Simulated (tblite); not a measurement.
# GFN2-xTB run of GaNH3F (SMILES [NH2][GaH][F])

We compute a structure relaxation of GaNH3F. The job is set up through a Python script.

The results are computed with tblite 0.8.0.

18 further runs of the same task are left out: 18 set aside as unsound or not needed.

## Step 1: The structure to begin with

GaNH3F has 6 atoms, charge 0, and is taken as a singlet. As SMILES, `[NH2][GaH][F]`. Geometry: a GFN2-xTB relaxation, a rough one for these elements and not checked as a minimum. The run starts from this shape.

Bond lengths: N1–Ga2 1.821 Å, Ga2–F3 1.739 Å, N1–H4 1.012 Å, N1–H5 1.016 Å, Ga2–H6 1.519 Å. Angles: N1–Ga2–F3 113.9°, N1–Ga2–H6 131.7°, F3–Ga2–H6 114.2°, Ga2–N1–H4 124.3°, Ga2–N1–H5 116.8°, H4–N1–H5 109.3°.

## Step 2: A structure relaxation at GFN2-xTB

File input.xyz:

```xyz
6

N     -0.697790     0.231100    -0.723710
Ga     0.403260    -0.094600     0.689280
F      1.149290    -1.664870     0.653660
H     -1.011610     1.151980    -1.000660
H     -0.562460    -0.341490    -1.551780
H      0.719320     0.717880     1.933200
```

File script.py:

```python
# GFN2-xTB geometry optimisation
import json
import numpy as np
from tblite.interface import Calculator
from tblite.interface import symbols_to_numbers
from scipy.optimize import minimize

symbols = list(map(str, np.loadtxt("input.xyz", skiprows=2, usecols=0, dtype=str, ndmin=1)))
numbers = np.array(symbols_to_numbers(symbols))
positions = np.loadtxt("input.xyz", skiprows=2, usecols=(1, 2, 3), ndmin=2) / 0.5291772

tb = Calculator("GFN2-xTB", numbers, positions, charge=0, uhf=0)
tb.set("verbosity", 0)
tb.set("accuracy", 0.01)
last, frames, energies, grads = [None], [], [], []

def fun(x):
    tb.update(x.reshape(-1, 3))
    last[0] = tb.singlepoint(last[0])
    return float(last[0].get('energy')), last[0].get('gradient').ravel()

def show(x):
    e, g = fun(x)
    frames.append(x.reshape(-1, 3).tolist())
    energies.append(e)
    grads.append(g.reshape(-1, 3).tolist())
    print(f"{len(energies) - 1:4d} {e:16.9f} {np.abs(g).max():12.3e} {np.linalg.norm(g):12.3e}")

print("step      energy/Eh       max grad     grad norm")
show(positions.ravel())
opt = minimize(fun, positions.ravel(), jac=True, method="BFGS", callback=show, options={"gtol": 3e-05, "maxiter": 500})
print("converged:", opt.success, "-", opt.message)
fun(opt.x)
wfn = last[0]
final = opt.x.reshape(-1, 3)
print("final geometry (angstrom)")
for s, p in zip(symbols, final * 0.529177210903):
    print(f"{s:<2} {p[0]:12.6f} {p[1]:12.6f} {p[2]:12.6f}")
print(f"total energy: {wfn.get('energy'):.8f} Eh")
eps = np.atleast_2d(wfn.get("orbital-energies")) * 27.211386
occ = np.atleast_2d(wfn.get("orbital-occupations"))
filled = occ.sum(axis=0) if eps.shape[0] == 1 else occ[0]
homo = np.nonzero(filled > 0.5)[0].max()
print(f"HOMO {eps[0, homo]:.4f} eV")
if homo + 1 < eps.shape[1]:
    print(f"LUMO {eps[0, homo + 1]:.4f} eV, gap {eps[0, homo + 1] - eps[0, homo]:.4f} eV")
mu = wfn.get("dipole") * 2.541746
print(f"|mu|: {np.linalg.norm(mu):.4f} D, components " + " ".join(f"{c:.4f}" for c in mu))
q = wfn.get("charges")
print("Charges:", " ".join(f"{s}{i + 1}={c:+.4f}" for i, (s, c) in enumerate(zip(symbols, q))))
out = {k: np.asarray(wfn.get(k)).tolist() for k in ("energy", "gradient", "charges", "dipole", "orbital-energies", "orbital-occupations")}
out.update(symbols=symbols, positions=(positions * 0.529177210903).tolist(), final=final.tolist(), frames=frames, step_energies=energies, grads=grads, success=bool(opt.success))
json.dump(out, open("results.json", "w"))
```

Started as:

```sh
$ python script.py
```

What it wrote:

```text
step      energy/Eh       max grad     grad norm
   0    -10.441329773    4.272e-04    7.380e-04
   1    -10.441330203    2.954e-04    4.680e-04
   2    -10.441330568    1.028e-04    2.231e-04
   3    -10.441330617    7.770e-05    1.665e-04
   4    -10.441330669    7.368e-05    1.752e-04
   5    -10.441330744    1.162e-04    2.558e-04
   6    -10.441330871    1.754e-04    3.467e-04
   7    -10.441331078    2.203e-04    4.130e-04
   8    -10.441331355    2.144e-04    3.889e-04
   9    -10.441331485    1.376e-04    2.674e-04
  10    -10.441331583    9.677e-05    1.894e-04
  11    -10.441331644    1.267e-04    2.114e-04
  12    -10.441331719    1.275e-04    2.240e-04
  13    -10.441331779    8.572e-05    1.737e-04
  14    -10.441331816    5.661e-05    1.256e-04
  15    -10.441331843    7.472e-05    1.396e-04
  16    -10.441331886    1.242e-04    1.932e-04
  17    -10.441331953    1.463e-04    2.395e-04
  18    -10.441332035    1.092e-04    2.233e-04
  19    -10.441332091    7.368e-05    1.527e-04
  20    -10.441332124    6.436e-05    1.305e-04
  21    -10.441332157    9.080e-05    1.615e-04
  22    -10.441332208    1.214e-04    2.028e-04
  23    -10.441332275    1.084e-04    2.024e-04
  24    -10.441332321    8.759e-05    1.379e-04
  25    -10.441332344    6.319e-05    9.792e-05
  26    -10.441332361    5.047e-05    1.119e-04
  27    -10.441332388    8.181e-05    1.495e-04
  28    -10.441332431    9.875e-05    1.835e-04
  29    -10.441332490    8.269e-05    1.766e-04
  30    -10.441332523    5.803e-05    1.104e-04
  31    -10.441332537    2.501e-05    5.497e-05
converged: True - Optimization terminated successfully.
final geometry (angstrom)
N     -0.693123     0.234568    -0.723672
Ga     0.404470    -0.093212     0.689962
F      1.153282    -1.663770     0.648661
H     -1.006283     1.154022    -1.005301
H     -0.572069    -0.347825    -1.546488
H      0.713733     0.716218     1.936828
total energy: -10.44133254 Eh
HOMO -11.1895 eV
LUMO -6.9654 eV, gap 4.2241 eV
|mu|: 3.2667 D, components -0.9864 2.9966 -0.8478
Charges: N1=-0.3535 Ga2=+0.1819 F3=-0.2655 H4=+0.1902 H5=+0.2078 H6=+0.0391
```

It took 1 s on 1 thread of Intel Xeon at 2.70GHz, shared host.

Steps, from the record of the run:

| step | energy from the first frame kept (eV) | largest force (eV/Å) |
| --- | --- | --- |
| 0 | 0.0000 | 0.0241 |
| 2 | 0.0000 | 0.0076 |
| 4 | 0.0000 | 0.0047 |
| 6 | 0.0000 | 0.0101 |
| 8 | 0.0000 | 0.0131 |
| 10 | 0.0000 | 0.0065 |
| 12 | -0.0001 | 0.0076 |
| 14 | -0.0001 | 0.0030 |
| 16 | -0.0001 | 0.0073 |
| 18 | -0.0001 | 0.0070 |
| 20 | -0.0001 | 0.0039 |
| 22 | -0.0001 | 0.0068 |
| 24 | -0.0001 | 0.0047 |
| 26 | -0.0001 | 0.0029 |
| 28 | -0.0001 | 0.0061 |
| 30 | -0.0001 | 0.0039 |
| 31 | -0.0001 | 0.0015 |

After the run. Bond lengths: N1–Ga2 1.819 Å, Ga2–F3 1.740 Å, N1–H4 1.011 Å, N1–H5 1.015 Å, Ga2–H6 1.518 Å. Angles: N1–Ga2–F3 113.8°, N1–Ga2–H6 131.7°, F3–Ga2–H6 114.4°, Ga2–N1–H4 124.5°, Ga2–N1–H5 117.0°, H4–N1–H5 109.4°.

## Step 3: Outcome

Level: GFN2-xTB.

| quantity | value |
| --- | --- |
| total energy at the end | -10.44133 Eh |
| dipole moment | 3.27 D |
| HOMO energy | -11.19 eV |
| LUMO energy | -6.97 eV |
| HOMO–LUMO gap | 4.22 eV |

What this shows: At the final geometry: Bond lengths: N1–Ga2 1.819 Å, Ga2–F3 1.740 Å, N1–H4 1.011 Å, N1–H5 1.015 Å, Ga2–H6 1.518 Å. Angles: N1–Ga2–F3 113.8°, N1–Ga2–H6 131.7°, F3–Ga2–H6 114.4°, Ga2–N1–H4 124.5°, Ga2–N1–H5 117.0°, H4–N1–H5 109.4°. The optimisation took 31 steps and changed the energy by -0.000 eV.
